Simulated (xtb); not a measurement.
# ZrHSCl3 (SMILES [SH][Zr]([Cl])([Cl])[Cl]): GFN2-xTB

Aim: the energy change on altering one bond length of ZrHSCl3 at GFN2-xTB, from 2 runs. 

The calculation is run with xtb 6.7.1.

## Step 1: Starting point

The species is ZrHSCl3 (6 atoms), meant as a singlet with charge 0. As SMILES, `[SH][Zr]([Cl])([Cl])[Cl]`. The shape is that of a PBE0-D4/def2-TZVP optimisation.

Bond lengths: S1–Zr2 2.411 Å, Zr2–Cl3 2.316 Å, Zr2–Cl4 2.324 Å, Zr2–Cl5 2.324 Å, S1–H6 1.350 Å. Angles: S1–Zr2–Cl3 106.0°, S1–Zr2–Cl4 108.9°, S1–Zr2–Cl5 108.9°, Cl3–Zr2–Cl4 112.3°, Cl3–Zr2–Cl5 112.3°, Cl4–Zr2–Cl5 108.4°, Zr2–S1–H6 90.0°.

## Step 2: Energy and gradient at GFN2-xTB

start.xyz reads:

```xyz
6

S     -1.76440000     0.86840000    -0.02920000
Zr     0.50330000     0.05240000     0.04910000
Cl     1.82980000     1.89900000     0.49040000
Cl     0.66230000    -1.56590000     1.70910000
Cl     1.01840000    -0.93490000    -1.99030000
H     -2.20730000    -0.38290000    -0.27520000
```

Command:

```sh
$ xtb start.xyz --gfn 2 --grad --uhf 0 > start.out 2> xtb.err
```

Standard output:

```text
* xtb version 6.7.1
[...]
          :  # basis functions                  51          :
[...]
          :  # electrons                        32          :
[...]
          :  Hamiltonian                  GFN2-xTB          :
[...]
          :  net charge                          0          :
          :  unpaired electrons                  0          :
[...]
   *** convergence criteria satisfied after 14 iterations ***
[...]
         ::                     SUMMARY                     ::
         :::::::::::::::::::::::::::::::::::::::::::::::::::::
         :: total energy             -19.224260691205 Eh    ::
         :: gradient norm              0.031015070061 Eh/a0 ::
         :: HOMO-LUMO gap              1.939419681596 eV    ::
         ::.................................................::
         :: SCC energy               -19.265000944324 Eh    ::
         :: -> isotropic ES            0.059883889270 Eh    ::
         :: -> anisotropic ES         -0.002430879648 Eh    ::
         :: -> anisotropic XC          0.000039634239 Eh    ::
         :: -> dispersion             -0.005906636130 Eh    ::
         :: repulsion energy           0.040740253119 Eh    ::
         :: add. restraining           0.000000000000 Eh    ::
         :: total charge              -0.000000000000 e     ::
         :::::::::::::::::::::::::::::::::::::::::::::::::::::
[...]
        16        2.0000           -0.4230564             -11.5120 (HOMO)
        17                         -0.3517841              -9.5725 (LUMO)
[...]
     #   Z          covCN         q      C6AA      α(0)
     1  16          1.727    -0.329   155.354    20.980
     2  40          3.018     1.104   101.027    24.186
     3  17          0.734    -0.311   108.869    15.960
     4  17          0.734    -0.327   109.403    15.999
     5  17          0.734    -0.327   109.395    15.998
     6   1          0.932     0.190     1.149     1.676
[...]
     #   Z sym  total        # sym  WBO       # sym  WBO       # sym  WBO
 ---------------------------------------------------------------------------
     1  16      2.267 --     2      1.209     6      0.911
     2  40      4.419 --     1      1.209     3      1.074     5      1.044
                             4      1.044
     3  17      1.208 --     2      1.074
     4  17      1.180 --     2      1.044
     5  17      1.180 --     2      1.044
     6   1      0.964 --     1      0.911
 ---------------------------------------------------------------------------
[...]
molecular dipole:
                 x           y           z       tot (Debye)
 q only:       -0.762      -0.140      -0.094
   full:       -0.057      -0.393      -0.069       1.025
molecular quadrupole (traceless):
[...]
          | TOTAL ENERGY              -19.224260691205 Eh   |
          | GRADIENT NORM               0.031015070061 Eh/α |
          | HOMO-LUMO GAP               1.939419681596 eV   |
           -------------------------------------------------
[...]
```

Standard error:

```text
normal termination of xtb
```

Run time: 0.042 s. Hardware: 1 thread of Arm Neoverse N1, shared host.

## Step 3: The distorted shape

detailed.inp reads:

```
$chrg 0
$spin 0
$end
```

coord reads:

```
$coord angs
    -1.8438990     1.6775410    -0.8591910  S
     0.4238010     0.8615410    -0.7808910  Zr
     1.7503010     2.7081410    -0.3395910  Cl
     0.6623000    -1.5659000     1.7091000  Cl
     0.9389010    -0.1257590    -2.8202910  Cl
    -2.2867990     0.4262410    -1.1051910  H
$end
```

Command:

```sh
$ xtb coord --input detailed.inp --grad > out.txt
```

Standard output, shortened:

```text
* xtb version 6.7.1
[...]
          :  # basis functions                  51          :
[...]
          :  # electrons                        32          :
[...]
          :  Hamiltonian                  GFN2-xTB          :
[...]
          :  net charge                          0          :
          :  unpaired electrons                  0          :
[...]
   *** convergence criteria satisfied after 20 iterations ***
[...]
         ::                     SUMMARY                     ::
         :::::::::::::::::::::::::::::::::::::::::::::::::::::
         :: total energy             -19.131395188161 Eh    ::
         :: gradient norm              0.066373897700 Eh/a0 ::
         :: HOMO-LUMO gap              0.430683241912 eV    ::
         ::.................................................::
         :: SCC energy               -19.165222483084 Eh    ::
         :: -> isotropic ES            0.075479584781 Eh    ::
         :: -> anisotropic ES         -0.002433681907 Eh    ::
         :: -> anisotropic XC         -0.000439536684 Eh    ::
         :: -> dispersion             -0.006437964343 Eh    ::
         :: repulsion energy           0.033827294923 Eh    ::
         :: add. restraining           0.000000000000 Eh    ::
         :: total charge               0.000000000012 e     ::
         :::::::::::::::::::::::::::::::::::::::::::::::::::::
[...]
        16        1.9996           -0.3897901             -10.6067 (HOMO)
        17        0.0006           -0.3739627             -10.1760 (LUMO)
[...]
molecular dipole:
                 x           y           z       tot (Debye)
 q only:       -0.941       1.305      -1.575
   full:       -0.221       0.965      -1.503       4.575
molecular quadrupole (traceless):
[...]
          | TOTAL ENERGY              -19.131395188161 Eh   |
          | GRADIENT NORM               0.066373897700 Eh/α |
          | HOMO-LUMO GAP               0.430683241912 eV   |
           -------------------------------------------------
[...]
```

Standard error:

```text
normal termination of xtb
```

Wall time 0.046 s (1 thread of Arm Neoverse N1, shared host).

## Step 4: What came out

Level: GFN2-xTB.

| quantity | value |
| --- | --- |
| first shape: total energy | -19.22426 Eh |
| first shape: dipole moment | 1.02 D |
| first shape: HOMO energy | -11.51 eV |
| first shape: LUMO energy | -9.57 eV |
| first shape: HOMO–LUMO gap | 1.94 eV |
| first shape: dispersion energy | -15.51 kJ/mol |
| first shape: largest force on an atom | 0.930 eV/Å |
| first shape: mean polarisability (D4 model) | 94.8 bohr³ |
| distorted shape: total energy | -19.13140 Eh |
| distorted shape: dipole moment | 4.58 D |
| distorted shape: HOMO energy | -10.61 eV |
| distorted shape: LUMO energy | -10.18 eV |
| distorted shape: HOMO–LUMO gap | 0.43 eV |
| distorted shape: dispersion energy | -16.90 kJ/mol |
| distorted shape: largest force on an atom | 2.334 eV/Å |
| distorted shape: mean polarisability (D4 model) | 115.8 bohr³ |
| energy change with the Zr2–Cl4 bond stretched from 2.324 to 3.486 Å | 2.527 eV |

**Reading.** With the Zr2–Cl4 bond stretched from 2.324 to 3.486 Å the energy rises by 2.53 eV (244 kJ/mol). The first shape isn't relaxed at this level, so the change isn't measured from a minimum. The largest force (first shape) is 0.93 eV/Å: the shape isn't a stationary point for this species at this level.
